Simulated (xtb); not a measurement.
# CH8AsGa (SMILES C[AsH2+][GaH3-]): GFN2-xTB (hess scc accuracy 0.3)

Wanted: vibrational wavenumbers of CH8AsGa. 

The results are computed with xtb 6.7.1 later snapshot.

6 further runs of the same task are left out: 6 set aside as unsound or not needed.

## Step 1: The molecule

CH8AsGa: 11 atoms, total charge 0, spin state singlet. SMILES: `C[AsH2+][GaH3-]`. The shape was relaxed beforehand at GFN2-xTB.

Bond lengths: C1–As2 1.956 Å, As2–Ga3 2.663 Å, C1–H4 1.093 Å, C1–H5 1.093 Å, C1–H6 1.091 Å, As2–H7 1.497 Å, As2–H8 1.496 Å, Ga3–H9 1.562 Å, Ga3–H10 1.562 Å, Ga3–H11 1.550 Å. Some angles: C1–As2–Ga3 95.6°, C1–As2–H7 97.3°, C1–As2–H8 97.3°, Ga3–As2–H7 133.0°, Ga3–As2–H8 131.7°, As2–C1–H4 108.6°, As2–C1–H5 108.5°, As2–C1–H6 112.9°, As2–Ga3–H9 93.0°, As2–Ga3–H10 93.2°.

## Step 2: Vibrational wavenumbers at GFN2-xTB (hess scc accuracy 0.3)

File .CHRG:

```
0
```

File .UHF:

```
0
```

File input.inp:

```
$hess
   sccacc=0.3
$end
```

File input.xyz:

```xyz
11
start
C     -0.89685700     1.10615100    -0.52647500
As    -0.48328100    -0.80536100    -0.55238500
Ga     1.55962800    -0.65102400     1.14893100
H     -0.01810100     1.65709400    -0.86998500
H     -1.09452400     1.40481700     0.50582200
H     -1.75388200     1.36365600    -1.14999100
H     -0.56631500    -0.99827600    -2.03410700
H     -1.88323200    -1.30541100    -0.38249900
H      0.67464200    -0.04309200     2.28369100
H      2.34464600     0.35791500     0.25145500
H      2.11728700    -2.08646000     1.32554400
```

On the command line:

```sh
$ xtb input.xyz --input input.inp --hess | tee out.txt
```

Output:

```text
* xtb version 6.7.1
[...]
          :  # basis functions                  32          :
[...]
          :  # electrons                        20          :
[...]
          :  Hamiltonian                  GFN2-xTB          :
[...]
          :  net charge                          0          :
          :  unpaired electrons                  0          :
[...]
   *** convergence criteria satisfied after 13 iterations ***
[...]
         ::                     SUMMARY                     ::
         :::::::::::::::::::::::::::::::::::::::::::::::::::::
         :: total energy              -9.743854388984 Eh    ::
         :: gradient norm              0.000115300276 Eh/a0 ::
         :: HOMO-LUMO gap              5.898970109481 eV    ::
         ::.................................................::
         :: SCC energy                -9.823990950562 Eh    ::
         :: -> isotropic ES            0.018951337468 Eh    ::
         :: -> anisotropic ES          0.002859912425 Eh    ::
         :: -> anisotropic XC          0.003568224579 Eh    ::
         :: -> dispersion             -0.006452632911 Eh    ::
         :: repulsion energy           0.080136561577 Eh    ::
         :: add. restraining           0.000000000000 Eh    ::
         :: total charge              -0.000000000000 e     ::
         :::::::::::::::::::::::::::::::::::::::::::::::::::::
[...]
        10        2.0000           -0.4125210             -11.2253 (HOMO)
        11                         -0.1957380              -5.3263 (LUMO)
[...]
     #   Z          covCN         q      C6AA      α(0)
     1   6          3.693    -0.126    23.115     6.879
     2  33          3.700     0.096   211.420    26.645
     3  31          3.544     0.049   217.517    33.074
     4   1          0.925     0.081     1.968     2.194
     5   1          0.925     0.082     1.963     2.191
     6   1          0.925     0.077     2.013     2.219
     7   1          0.972     0.017     2.766     2.599
     8   1          0.972     0.017     2.773     2.602
     9   1          0.902    -0.105     5.738     3.748
    10   1          0.902    -0.104     5.726     3.744
    11   1          0.906    -0.084     5.028     3.508
[...]
     #   Z sym  total        # sym  WBO       # sym  WBO       # sym  WBO
 ---------------------------------------------------------------------------
     1   6      3.994 --     2      1.116     6      0.945     4      0.939
                             5      0.939
     2  33      3.641 --     1      1.116     8      0.926     7      0.926
                             3      0.401
     3  31      2.926 --    11      0.810    10      0.790     9      0.790
                             2      0.401
     4   1      0.993 --     1      0.939
     5   1      0.993 --     1      0.939
     6   1      0.994 --     1      0.945
     7   1      1.000 --     2      0.926
     8   1      1.000 --     2      0.926
     9   1      0.989 --     3      0.790
    10   1      0.989 --     3      0.790
[...]
molecular dipole:
                 x           y           z       tot (Debye)
 q only:       -1.163       0.391      -0.879
Molecule has the following symmetry elements: (sigma)
It seems to be the Cs point group
[...]
 projected vibrational frequencies (cm⁻¹)
eigval :       -0.00    -0.00     0.00     0.00     0.00     0.00
eigval :      -73.34    75.74   122.12   128.57   181.31   357.35
eigval :      397.17   564.16   588.06   626.32   665.55   693.51
eigval :      701.63   867.40   896.69   977.84  1297.73  1419.32
eigval :     1432.10  1588.05  1674.86  1720.16  1936.51  1941.66
eigval :     2952.79  2956.40  2970.92
 reduced masses (amu)
    1:      4.34    2:      7.26    3:      5.79    4:     14.13    5:      5.64    6:     10.46
[...]
         ::                  THERMODYNAMIC                  ::
         :::::::::::::::::::::::::::::::::::::::::::::::::::::
         :: total free energy          -9.708572136994 Eh   ::
         ::.................................................::
         :: total energy               -9.743854389049 Eh   ::
         :: zero point energy           0.067738867420 Eh   ::
         :: G(RRHO) w/o ZPVE           -0.032456615365 Eh   ::
         :: G(RRHO) contrib.            0.035282252055 Eh   ::
         :::::::::::::::::::::::::::::::::::::::::::::::::::::
imag cut-off (cm-1) :    5.00
 found            1  significant imaginary frequency
 writing imag mode distorted coords to xtbhess.xyz
 for further optimization.
[...]
          | TOTAL ENERGY               -9.743854389049 Eh   |
          | TOTAL ENTHALPY             -9.667888361146 Eh   |
          | TOTAL FREE ENERGY          -9.708572136994 Eh   |
          | GRADIENT NORM               0.000114966649 Eh/α |
[...]
```

Standard error:

```text
normal termination of xtb
```

It also wrote vibspectrum:

```text
$vibrational spectrum
#  mode     symmetry     wave number   IR intensity    selection rules
#                         cm**(-1)      (km*mol⁻¹)        IR
     1                      -0.00         0.00000          -
     2                      -0.00         0.00000          -
     3                       0.00         0.00000          -
     4                       0.00         0.00000          -
     5                       0.00         0.00000          -
     6                       0.00         0.00000          -
     7        a            -73.34         0.04661         YES
     8        a             75.74         2.99980         YES
     9        a            122.12         0.33235         YES
    10        a            128.57        16.30461         YES
    11        a            181.31         0.09094         YES
    12        a            357.35        24.07567         YES
    13        a            397.17        28.69824         YES
    14        a            564.16       451.97151         YES
    15        a            588.06       414.60115         YES
    16        a            626.32         7.08472         YES
    17        a            665.55         6.85096         YES
    18        a            693.51       350.05578         YES
    19        a            701.63       424.54598         YES
    20        a            867.40       127.54496         YES
    21        a            896.69        87.59180         YES
    22        a            977.84       188.60842         YES
    23        a           1297.73         6.75373         YES
    24        a           1419.32         4.08262         YES
    25        a           1432.10         4.33444         YES
    26        a           1588.05        40.19166         YES
    27        a           1674.86       525.85933         YES
    28        a           1720.16       558.13955         YES
    29        a           1936.51       773.68141         YES
    30        a           1941.66       539.96277         YES
    31        a           2952.79        14.57718         YES
    32        a           2956.40         8.42522         YES
    33        a           2970.92        18.17045         YES
$end
```

Run time: 0.2 s. Hardware: 1 thread of Arm Neoverse V2, shared host.

## Step 3: What came out

At GFN2-xTB (hess scc accuracy 0.3):

```
                      quantity                 value
                  total energy           -9.74385 Eh
                 dipole moment                4.00 D
                   HOMO energy             -11.23 eV
                   LUMO energy              -5.33 eV
                 HOMO–LUMO gap               5.90 eV
             dispersion energy         -16.94 kJ/mol
mean polarisability (D4 model)            89.4 bohr³
    lowest harmonic wavenumber  73i cm⁻¹ (imaginary)
   highest harmonic wavenumber             2971 cm⁻¹
```

What this shows: 1 mode is imaginary (lowest 73i cm⁻¹): a first-order saddle point. Mulliken charges run from -0.13 on C1 to +0.10 on As2.
